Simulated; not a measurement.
# TaGa3: a trial structure relaxed, part 2 of 3

Aim: relax TaGa3 from this start, Cu3Au (L1_2) type (Pm-3m, No. 221), and see where it ends.

DFT PBE, scalar-relativistic, plane waves, PAW. Earlier steps stand in the parts before.

## Step 4: Relaxing cell and atoms (candidate A)

Contents of input.yaml:

```yaml
crystal:
  lattice:
    - [4.0304650525, 0.0, 0.0]
    - [0.0, 4.0304650525, 0.0]
    - [0.0, 0.0, 4.0304650525]
  atoms:
    - { symbol: Ta, position: [0.0, 0.0, 0.0] }
    - { symbol: Ga, position: [0.0, 0.5, 0.5] }
    - { symbol: Ga, position: [0.5, 0.0, 0.5] }
    - { symbol: Ga, position: [0.5, 0.5, 0.0] }
basis:
  ecutwfc: 420
kpoints:
  mp_grid: { grid: [12, 12, 12] }
hamiltonian:
  xc: pbe
scf:
  occupations: { method: gaussian, width: 0.1 }
output:
  forces: true
  stress: true
  eigenvalues: true
relax:
  adjacent_minimum: "off"
  f_tol: 0.01
  max_steps: 80
  cell: { stress_tol: 0.05 }
```

Command:

```bash
$ dft run input.yaml --threads 1 --pin off --max-ram 2560MiB --backend cpu --events-out ev --progress --plain --runs-dir out
```

The log of the run (excerpt; [...] marks lines left out):

```text
Warning: RAYON_NUM_THREADS=1 ignored (pool sized by the plan → 1); use --threads N
[...]
Pseudopotentials: kind: paw
Pseudopotential: Ta, paw, valence charge 13, recommended cutoff 420 eV (normal), Ta.paw
Pseudopotential: Ga, paw, valence charge 13, recommended cutoff 420 eV (normal), Ga.paw
Functional definition: PBE
[...]
Crystal: 4 atoms, lattice volume = 65.473 Å³
[...]
  cell:  # Å, volume = 65.6829 Å³
    - [4.034756593965672, 1.4544783434174437e-35, 3.209883240645393e-35]
    - [1.4544783434174437e-35, 4.034756593965672, 8.024708101613482e-36]
    - [1.6049416203226962e-35, 8.024708101613482e-36, 4.034756593965672]
  atoms:
    - { symbol: Ta, position: [7.777394323662504e-37, -5.755271799646677e-37, -7.77739431913094e-39] }
    - { symbol: Ga, position: [-8.399585869899205e-37, 0.5, 0.5] }
    - { symbol: Ga, position: [0.5, 3.57760138892172e-37, 0.5] }
    - { symbol: Ga, position: [0.5, 0.5, -3.8886971621910597e-38] }
```

Wall time 43 s (1 thread of Arm Neoverse V1, shared host); peak memory 0.43 GiB.

The steps of the relaxation:

```
step  E - E(step 1) (eV/cell)  largest force component (eV/Å)  pressure (GPa)  volume (Å³)
   1                   0.0000                          0.0000            0.36        65.47
   2                   0.0001                          0.0000           -0.28        65.85
   3                  -0.0001                          0.0000            0.00        65.68
   4                  -0.0002                          0.0000            0.00        65.68
```

Step 1 is the start. Step 4 repeats the geometry before it on a plane-wave basis chosen anew for that cell, so its energy need not be comparable with the rows above.

|  | before | after | change |
| --- | --- | --- | --- |
| a (Å) | 4.030 | 4.035 | +0.1 % |
| b (Å) | 4.030 | 4.035 | +0.1 % |
| c (Å) | 4.030 | 4.035 | +0.1 % |
| volume (Å³/atom) | 16.37 | 16.42 | +0.3 % |
| shortest distance (Å) | 2.850 | 2.853 | +0.1 % |
| space group (0.01 Å) | Pm-3m | Pm-3m | same |

Forces and stress were held to the start's 48 operations: a distortion of lower symmetry was not tested.

## Step 5: Changing settings: occupations.width 0.05

Contents of input.yaml:

```yaml
crystal:
  lattice:
    - [4.034756594, 0.0, 0.0]
    - [0.0, 4.034756594, 0.0]
    - [0.0, 0.0, 4.034756594]
  atoms:
    - { symbol: Ta, position: [0.0, 0.0, 0.0] }
    - { symbol: Ga, position: [0.0, 0.5, 0.5] }
    - { symbol: Ga, position: [0.5, 0.0, 0.5] }
    - { symbol: Ga, position: [0.5, 0.5, 0.0] }
basis:
  ecutwfc: 420
kpoints:
  mp_grid: { grid: [12, 12, 12] }
hamiltonian:
  xc: pbe
scf:
  occupations: { method: gaussian, width: 0.05 }
output:
  forces: true
  eigenvalues: true
  stress: true
```

Command:

```bash
$ dft run input.yaml --threads 1 --pin off --max-ram 2560MiB --backend cpu --events-out ev --progress --plain --runs-dir out
```

The log of the run (excerpt; [...] marks lines left out):

```text
Warning: RAYON_NUM_THREADS=1 ignored (pool sized by the plan → 1); use --threads N
[...]
Pseudopotentials: kind: paw
Pseudopotential: Ta, paw, valence charge 13, recommended cutoff 420 eV (normal), Ta.paw
Pseudopotential: Ga, paw, valence charge 13, recommended cutoff 420 eV (normal), Ga.paw
Functional definition: PBE
[...]
Crystal: 4 atoms, lattice volume = 65.683 Å³
[...]
--- Forces (eV/Å), atoms counted from 1 ---
  atom   1  Ta     0.00000000     0.00000000     0.00000000
  atom   2  Ga     0.00000000     0.00000000     0.00000000
  atom   3  Ga     0.00000000    -0.00000000     0.00000000
  atom   4  Ga     0.00000000    -0.00000000     0.00000000
[...]
--- Stress (GPa, compression-positive) ---
       -0.003482       0.000000       0.000000
       -0.000000      -0.003482       0.000000
        0.000000       0.000000      -0.003482
  P = ⅓ Tr σ = -0.0035 GPa (-0.035 kbar)
--- Band table (eV; the first three rows and the last of 84) ---
[...]
```

Wall time 10 s (1 thread of Arm Neoverse V1, shared host); peak memory 0.41 GiB.

| run | ending | energy change | pressure (GPa) | gap (eV) | force (eV/Å) | cycles | time |
| --- | --- | --- | --- | --- | --- | --- | --- |
| step 4 | converged | 0 | 0.0 | 0.00 | 0.00 | - | 43 s |
| variant | converged | +0.1 meV/atom (σ→0) | 0.0 | 0.00 | 0.00 | 7 | 10 s |

Changing the smearing leaves the energy as it was (+0.1 meV/atom).

## Step 6: Stability test: the unmoved cell on a coarse mesh (candidate A)

Contents of input.yaml:

```yaml
crystal:
  lattice:
    - [0.0, 4.034756594, 0.0]
    - [0.0, 0.0, 4.034756594]
    - [8.0695131879, 0.0, 0.0]
  atoms:
    - { symbol: Ta, position: [0.0, 0.0, 0.0] }
    - { symbol: Ta, position: [0.0, 0.0, 0.5] }
    - { symbol: Ga, position: [0.5, 0.5, 0.5] }
    - { symbol: Ga, position: [0.5, 0.5, 0.0] }
    - { symbol: Ga, position: [0.0, 0.5, 0.25] }
    - { symbol: Ga, position: [0.0, 0.5, 0.75] }
    - { symbol: Ga, position: [0.5, 0.0, 0.25] }
    - { symbol: Ga, position: [0.5, 1.0, 0.75] }
basis:
  ecutwfc: 420
kpoints:
  mp_grid: { grid: [6, 6, 4] }
hamiltonian:
  xc: pbe
scf:
  occupations: { method: gaussian, width: 0.1 }
output:
  forces: true
  stress: true
  eigenvalues: true
```

Command:

```bash
$ dft run input.yaml --threads 1 --pin off --max-ram 2560MiB --backend cpu --events-out ev --progress --plain --runs-dir out
```

The log of the run (excerpt; [...] marks lines left out):

```text
[...]
SCF converged after 7 iterations
Free energy (F): -42562.441628 eV
[...]
E sigma→0 (E₀):  -42562.430382 eV
Entropy (-TS):   -0.022493 eV (-2.812 meV/atom)
Fermi energy:    14.591026 eV
[...]
--- Forces (eV/Å), atoms counted from 1 ---
  atom   1  Ta     0.00000000     0.00000000     0.00000000
  atom   2  Ta     0.00000000     0.00000000     0.00000000
  atom   3  Ga    -0.00000000     0.00000000     0.00000000
[...]
  atom   5  Ga     0.00000000     0.00000000     0.00000000
  atom   6  Ga     0.00000000     0.00000000     0.00000000
  atom   7  Ga     0.00000000     0.00000000     0.00000000
  atom   8  Ga     0.00000000     0.00000000     0.00000000
[...]
--- Stress (GPa, compression-positive) ---
        0.948334      -0.000000       0.000000
       -0.000000      -0.619036       0.000000
        0.000000       0.000000      -0.619036
  P = ⅓ Tr σ = -0.0966 GPa (-0.966 kbar)
--- Band table (eV; the first three rows and the last of 30) ---
[...]
```

It took 16 s on 1 thread of Arm Neoverse V1, shared host; peak memory 0.48 GiB.

The cell is 2 times the relaxed one, so that distortions of longer period can show.

(Part 2 of 3 ends here.)
